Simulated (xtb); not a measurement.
# MoNHF4 (SMILES [NH]=[Mo]([F])([F])([F])[F]): GFN2-xTB

Wanted: the energy of MoNHF4. 

The calculation is run with xtb 6.7.1 later snapshot.

5 further runs of the same task are left out: 5 set aside as unsound or not needed.

### Step 1. The molecule

MoNHF4: 7 atoms, total charge 0, spin state singlet. SMILES: `[NH]=[Mo]([F])([F])([F])[F]`. The shape comes from GFN2-xTB, which is rough for such elements, and wasn't checked as a minimum.

Bond lengths: Mo1–N2 1.718 Å, Mo1–F4 1.768 Å, Mo1–F5 1.768 Å, Mo1–F6 1.767 Å, Mo1–F7 1.767 Å, N2–H3 1.010 Å. Some angles: N2–Mo1–F4 104.6°, N2–Mo1–F5 104.7°, N2–Mo1–F6 104.1°, N2–Mo1–F7 104.0°, F4–Mo1–F5 86.5°, F4–Mo1–F6 151.3°, F4–Mo1–F7 86.5°, F5–Mo1–F6 86.5°, F5–Mo1–F7 151.3°, F6–Mo1–F7 86.4°.

### Step 2. A single-point energy at GFN2-xTB

detailed.inp reads:

```
$scc
   broydamp=0.4
$end
```

struc.tmol reads:

```
$coord
     -0.003307020718      0.003363712502     -0.727374482630  mo
      0.037057529304      0.040629111679      2.519231691261  n
      0.033637125018      0.001455089116      4.427401542863  h
      3.219016172471      0.008484870300     -1.607438836129  f
     -0.038304748546      3.225535727601     -1.610500192451  f
     -3.251613948121     -0.034298529162     -1.502199988249  f
      0.003495993331     -3.245169982036     -1.499138631927  f
$end
```

Command:

```
$ xtb struc.tmol -I detailed.inp --sp --gfn 2 > run.log
```

What it wrote:

```text
* xtb version 6.7.1
[...]
          :  # basis functions                  31          :
[...]
          :  # electrons                        40          :
[...]
          :  Hamiltonian                  GFN2-xTB          :
[...]
          :  net charge                          0          :
          :  unpaired electrons                  0          :
[...]
   *** convergence criteria satisfied after 13 iterations ***
[...]
         ::                     SUMMARY                     ::
         :::::::::::::::::::::::::::::::::::::::::::::::::::::
         :: total energy             -24.649782540905 Eh    ::
         :: gradient norm              0.001444946955 Eh/a0 ::
         :: HOMO-LUMO gap              3.573407740798 eV    ::
         ::.................................................::
         :: SCC energy               -24.729012113176 Eh    ::
         :: -> isotropic ES            0.127067760776 Eh    ::
         :: -> anisotropic ES         -0.001435008731 Eh    ::
         :: -> anisotropic XC          0.007563075833 Eh    ::
         :: -> dispersion             -0.004401958253 Eh    ::
         :: repulsion energy           0.079229572271 Eh    ::
         :: add. restraining           0.000000000000 Eh    ::
         :: total charge               0.000000000000 e     ::
         :::::::::::::::::::::::::::::::::::::::::::::::::::::
[...]
        20        2.0000           -0.4643195             -12.6348 (HOMO)
        21                         -0.3329992              -9.0614 (LUMO)
[...]
     #   Z          covCN         q      C6AA      α(0)
     1  42          3.802     1.306   318.402    37.200
     2   7          1.717    -0.398    31.181     8.259
     3   1          0.861     0.268     0.816     1.415
     4   9          0.736    -0.294    12.263     4.136
     5   9          0.736    -0.295    12.265     4.136
     6   9          0.736    -0.294    12.258     4.135
     7   9          0.736    -0.294    12.256     4.134
[...]
     #   Z sym  total        # sym  WBO       # sym  WBO       # sym  WBO
 ---------------------------------------------------------------------------
     1  42      6.664 --     2      2.340     7      1.065     6      1.065
                             4      1.064     5      1.063
     2   7      3.451 --     1      2.340     3      0.854
     3   1      0.928 --     2      0.854
     4   9      1.238 --     1      1.064
     5   9      1.237 --     1      1.063
     6   9      1.238 --     1      1.065
     7   9      1.239 --     1      1.065
 ---------------------------------------------------------------------------
[...]
molecular dipole:
                 x           y           z       tot (Debye)
 q only:        0.008      -0.001       1.063
   full:       -0.005      -0.015       0.104       0.268
molecular quadrupole (traceless):
[...]
          | TOTAL ENERGY              -24.649782540905 Eh   |
          | GRADIENT NORM               0.001444946955 Eh/α |
          | HOMO-LUMO GAP               3.573407740798 eV   |
           -------------------------------------------------
[...]
```

Standard error:

```text
normal termination of xtb
```

It took 0.03 s on 1 thread of Arm Neoverse N1, shared host.

### Step 3. Summary of results

Level: GFN2-xTB.

| quantity | value |
| --- | --- |
| total energy | -24.64978 Eh |
| dipole moment | 0.27 D |
| HOMO energy | -12.63 eV |
| LUMO energy | -9.06 eV |
| HOMO–LUMO gap | 3.57 eV |
| dispersion energy | -11.56 kJ/mol |
| mean polarisability (D4 model) | 63.4 bohr³ |

Mulliken charges run from -0.40 on N2 to +1.31 on Mo1.
